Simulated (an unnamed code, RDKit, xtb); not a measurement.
# C5H9OP: which of the isomers drawn lies lowest?, part 2 of 2

A sample of isomers of C5H9OP is drawn. Aim: find which of them has the lowest free energy at 298.15 K, then its properties. The sample is small against all isomers, and the most stable one of this formula need not be in it.

xtb, the unnamed code and PySCF; isolated molecules.

## Step 9: Last filter: a higher level

Single points at CCSD(T)/def2-SVP + MP2/def2-TZVPP - MP2/def2-SVP on the refined geometries decide the order.

c744a, CCSD(T)/def2-SVP:

input.yaml

```yaml
crystal:
  periodic: [false, false, false]
  atoms:
    - {symbol: C, position_ang: [-1.394914, -0.099957, -1.163462]}
    - {symbol: C, position_ang: [0.824802, 1.231764, 0.125883]}
    - {symbol: C, position_ang: [0.568126, 1.533660, 1.404045]}
    - {symbol: C, position_ang: [-0.813266, 2.030080, 1.740776]}
    - {symbol: C, position_ang: [-1.538072, 2.363710, 0.431554]}
    - {symbol: O, position_ang: [-0.444634, 2.287909, -2.204200]}
    - {symbol: P, position_ang: [-0.620249, 1.528904, -0.927900]}
    - {symbol: H, position_ang: [-1.565702, -0.612661, -0.205579]}
    - {symbol: H, position_ang: [-2.350292, 0.041056, -1.690436]}
    - {symbol: H, position_ang: [-0.740168, -0.715315, -1.797514]}
    - {symbol: H, position_ang: [1.780322, 0.847197, -0.237776]}
    - {symbol: H, position_ang: [1.306593, 1.410180, 2.204319]}
    - {symbol: H, position_ang: [-0.765507, 2.895467, 2.422056]}
    - {symbol: H, position_ang: [-1.349277, 1.243337, 2.302291]}
    - {symbol: H, position_ang: [-2.605534, 2.101871, 0.435108]}
    - {symbol: H, position_ang: [-1.458915, 3.435681, 0.191180]}
basis:
  gaussian:
    orbitals: def2-SVP
correlation:
  method: ccsd_t
  frozen_orbitals: {C: 1, P: 5, H: 0, O: 1}
```

Launch:

```sh
dft run input.yaml --threads 4 --pin off --max-ram 7830MiB --events-out events.jsonl --progress --plain --runs-dir runs
```

What it wrote (excerpt; [...] marks lines left out):

```text
Warning: RAYON_NUM_THREADS=4 ignored (pool sized by the plan → 4); use --threads N
Functional definition: HF
  name "HF"
[...]
1486 factors; integrals over basis functions are off by at most 1.4e-3 eV
[...]
mean field -16595.54406094 eV, -609.8749953756 hartree, gradient 1.8e-6 eV, S^2 0.000000; 0 other end points of the search recorded, 0 dependent functions left out
11 core orbitals not correlated: weight in the atoms' cores, before any rotation towards them, 1.000 or more for the frozen orbitals, at most 0.000 for the correlated occupied ones
reference -16595.54406094 eV, -609.8749953756 hartree; 20, 20 occupied and 116, 116 virtual orbitals, 1486 factors
second order -26.86938912 eV of doubles, -0.00000000 eV of singles
cycle   1  -27.64271608 eV  change   -7.7e-1 eV  update   1.3e-1
[...]
cycle  10  -28.56523710 eV  change   -1.5e-5 eV  update   2.6e-5
perturbative correction -1.00297206 eV, -0.0368585434 hartree
Total energy: -16625.11227010 eV, -610.9616070204 hartree
```

It took 33 s on 4 threads of Arm Neoverse V1, shared host; peak memory 1.3 GiB.

## Step 10: c744a at MP2/def2-TZVPP

Edit input.yaml of step 9 so:

```diff
@@ -1 +1,4 @@
+basis:
+  gaussian:
+    orbitals: def2-TZVPP
 crystal:
@@ -19,7 +22,7 @@
     - {symbol: H, position_ang: [-1.458915, 3.435681, 0.191180]}
-basis:
-  gaussian:
-    orbitals: def2-SVP
+magnetization:
+  spin_polarized: false
+  initial_magnetization: 0
 correlation:
-  method: ccsd_t
+  method: mp2
   frozen_orbitals: {C: 1, P: 5, H: 0, O: 1}
```

Launch:

```sh
dft run input.yaml --threads 4 --pin off --max-ram 7830MiB --events-out events.jsonl --progress --plain --runs-dir runs
```

What it wrote:

```text
Warning: RAYON_NUM_THREADS=4 ignored (pool sized by the plan → 4); use --threads N
[... 2 set-up lines as earlier in the session ...]
  exchange = exact_x
  correlation = 0
2095 factors; integrals over basis functions are off by at most 1.2e-3 eV
mean field evaluation 1: about -16600.8386 eV, gradient 5.2e1 eV
mean field evaluation 2: about -16601.3284 eV, gradient 5.3e1 eV
mean field evaluation 4: about -16607.6757 eV, gradient 7.3e0 eV
mean field evaluation 8: about -16607.8365 eV, gradient 6.5e-1 eV
mean field -16607.83761100 eV, -610.3267750076 hartree, gradient 3.3e-6 eV, S^2 0.000000; 0 other end points of the search recorded, 0 dependent functions left out
11 core orbitals not correlated: weight in the atoms' cores, before any rotation towards them, 1.000 or more for the frozen orbitals, at most 0.000 for the correlated occupied ones
reference -16607.83761100 eV, -610.3267750076 hartree; 20, 20 occupied and 323, 323 virtual orbitals, 2095 factors
second order -33.26726367 eV of doubles, -0.00000000 eV of singles
Total energy: -16641.10487467 eV, -611.5493243981 hartree
```

Run time: 11 s. Hardware: 4 threads of Arm Neoverse V1, shared host; peak memory 1.3 GiB.

## Step 11: c108a at CCSD(T)/def2-SVP

input.yaml

```yaml
crystal:
  periodic: [false, false, false]
  atoms:
    - {symbol: C, position_ang: [-1.855760, -0.116394, -1.045960]}
    - {symbol: C, position_ang: [-1.171080, 0.940958, -0.247904]}
    - {symbol: C, position_ang: [-1.763038, 1.713795, 0.682299]}
    - {symbol: C, position_ang: [-0.907928, 2.730344, 1.378381]}
    - {symbol: C, position_ang: [0.296142, 1.211334, -0.465889]}
    - {symbol: O, position_ang: [1.958790, 3.000425, 1.082478]}
    - {symbol: P, position_ang: [0.784653, 2.080096, 1.077456]}
    - {symbol: H, position_ang: [-1.377395, -1.097961, -0.890485]}
    - {symbol: H, position_ang: [-2.918449, -0.202186, -0.778547]}
    - {symbol: H, position_ang: [-1.786012, 0.099156, -2.125358]}
    - {symbol: H, position_ang: [-2.824548, 1.607987, 0.926447]}
    - {symbol: H, position_ang: [-1.124609, 2.843738, 2.451464]}
    - {symbol: H, position_ang: [-0.968708, 3.735445, 0.922797]}
    - {symbol: H, position_ang: [0.838922, 0.993123, 2.005579]}
    - {symbol: H, position_ang: [0.890611, 0.301240, -0.641746]}
    - {symbol: H, position_ang: [0.479261, 1.893579, -1.315568]}
basis:
  gaussian:
    orbitals: def2-SVP
correlation:
  method: ccsd_t
  frozen_orbitals: {C: 1, P: 5, H: 0, O: 1}
```

Launch:

```sh
dft run input.yaml --threads 4 --pin off --max-ram 7830MiB --events-out events.jsonl --progress --plain --runs-dir runs
```

What it wrote (excerpt; [...] marks lines left out):

```text
Warning: RAYON_NUM_THREADS=4 ignored (pool sized by the plan → 4); use --threads N
[... 2 set-up lines as earlier in the session ...]
[...]
1488 factors; integrals over basis functions are off by at most 1.4e-3 eV
[...]
mean field -16595.34445750 eV, -609.8676600846 hartree, gradient 2.0e-6 eV, S^2 0.000000; 0 other end points of the search recorded, 0 dependent functions left out
11 core orbitals not correlated: weight in the atoms' cores, before any rotation towards them, 1.000 or more for the frozen orbitals, at most 0.000 for the correlated occupied ones
reference -16595.34445750 eV, -609.8676600846 hartree; 20, 20 occupied and 116, 116 virtual orbitals, 1488 factors
second order -26.95244323 eV of doubles, -0.00000000 eV of singles
cycle   1  -27.70341751 eV  change   -7.5e-1 eV  update   1.3e-1
[...]
cycle   9  -28.64316371 eV  change   -6.4e-6 eV  update   4.7e-5
perturbative correction -1.01142302 eV, -0.0371691103 hartree
Total energy: -16624.99904423 eV, -610.9574460464 hartree
```

It took 32 s on 4 threads of Arm Neoverse V1, shared host; peak memory 1.3 GiB.

## Step 12: Free energies and the winner

Energies in kcal/mol from c744a; G adds the thermal terms to the CCSD(T)/def2-SVP + MP2/def2-TZVPP - MP2/def2-SVP energy. The columns left of the relaxed level are at the tight-binding geometries.

```
label             SMILES     spin  GFN2-xTB  HF/STO-3G  r2SCAN-D4/def2-SVP  PBE0-D3(BJ)/def2-SVP  HF/def2-SVP  MP2/def2-SVP  CCSD(T)/def2-SVP + MP2/def2-TZVPP - MP2/def2-SVP     G  share at equilibrium     T1
c744a   C[P@]1(=O)C=CCC1  singlet       0.0        0.0                 0.0                   0.0          0.0           0.0                                               0.0   0.0               100.0 %  0.013
c108a  CC1=CC[P@H](=O)C1  singlet      -4.6        5.7                 4.9                   4.2          4.6           2.7                                               5.8   5.1               < 0.1 %  0.013
c773b      C=CP1(=O)CCC1  singlet      19.7       24.0                20.6                  19.6         20.3          19.4                                              19.3  19.0               < 0.1 %  0.013
```

Lowest found: c744a, `C[P@]1(=O)C=CCC1`, a singlet. Bond lengths: C2–C3 1.338 Å, C3–C4 1.506 Å, C4–C5 1.533 Å, C1–P7 1.819 Å, C2–P7 1.813 Å, C5–P7 1.840 Å, O6–P7 1.495 Å, C1–H8 1.100 Å, C1–H9 1.100 Å, C1–H10 1.100 Å, C2–H11 1.092 Å, C3–H12 1.096 Å, C4–H13 1.102 Å, C4–H14 1.105 Å, C5–H15 1.099 Å, C5–H16 1.101 Å. Some angles: C2–C3–C4 117.6°, C3–C2–P7 111.4°, C3–C4–C5 108.3°, C4–C5–P7 107.2°, C1–P7–C2 105.5°, C1–P7–C5 106.8°, C1–P7–O6 113.2°, C2–P7–C5 92.4°, C2–P7–O6 119.1°, C5–P7–O6 117.3°.

```xyz
16

C    -1.3949   -0.1000   -1.1635
C     0.8248    1.2318    0.1259
C     0.5681    1.5337    1.4040
C    -0.8133    2.0301    1.7408
C    -1.5381    2.3637    0.4316
O    -0.4446    2.2879   -2.2042
P    -0.6202    1.5289   -0.9279
H    -1.5657   -0.6127   -0.2056
H    -2.3503    0.0411   -1.6904
H    -0.7402   -0.7153   -1.7975
H     1.7803    0.8472   -0.2378
H     1.3066    1.4102    2.2043
H    -0.7655    2.8955    2.4221
H    -1.3493    1.2433    2.3023
H    -2.6055    2.1019    0.4351
H    -1.4589    3.4357    0.1912
```

## Step 13: What came out

What follows sums up all 2 parts.

| quantity | value |
| --- | --- |
| lowest structure found | C[P@]1(=O)C=CCC1, singlet |
| next finalist | CC1=CC[P@H](=O)C1, singlet, 5.1 kcal/mol higher in G |
| share at equilibrium, among the finalists | 100.0 % |
| funnel | 39 starts, 36 minima at GFN2-xTB, 10 screening runs, 3 relaxed, 3 ranked |

In words: The lowest structure found is `C[P@]1(=O)C=CCC1`. The margin of 5.1 kcal/mol over the next finalist is beyond the usual error of the last level; it says nothing of structures that weren't ranked. HF/STO-3G, r2SCAN-D4/def2-SVP, PBE0-D3(BJ)/def2-SVP, HF/def2-SVP and MP2/def2-SVP already put its bonding pattern lowest among the structures in one piece; GFN2-xTB favours the singlet CC1=CC[P@H](=O)C1. The search is not exhaustive (a finite list of starts, one conformer a finalist), so a lower isomer can't be ruled out. Only 14 drawn patterns were tried, so whole families of isomers are missing, and the result ranks this sample alone.
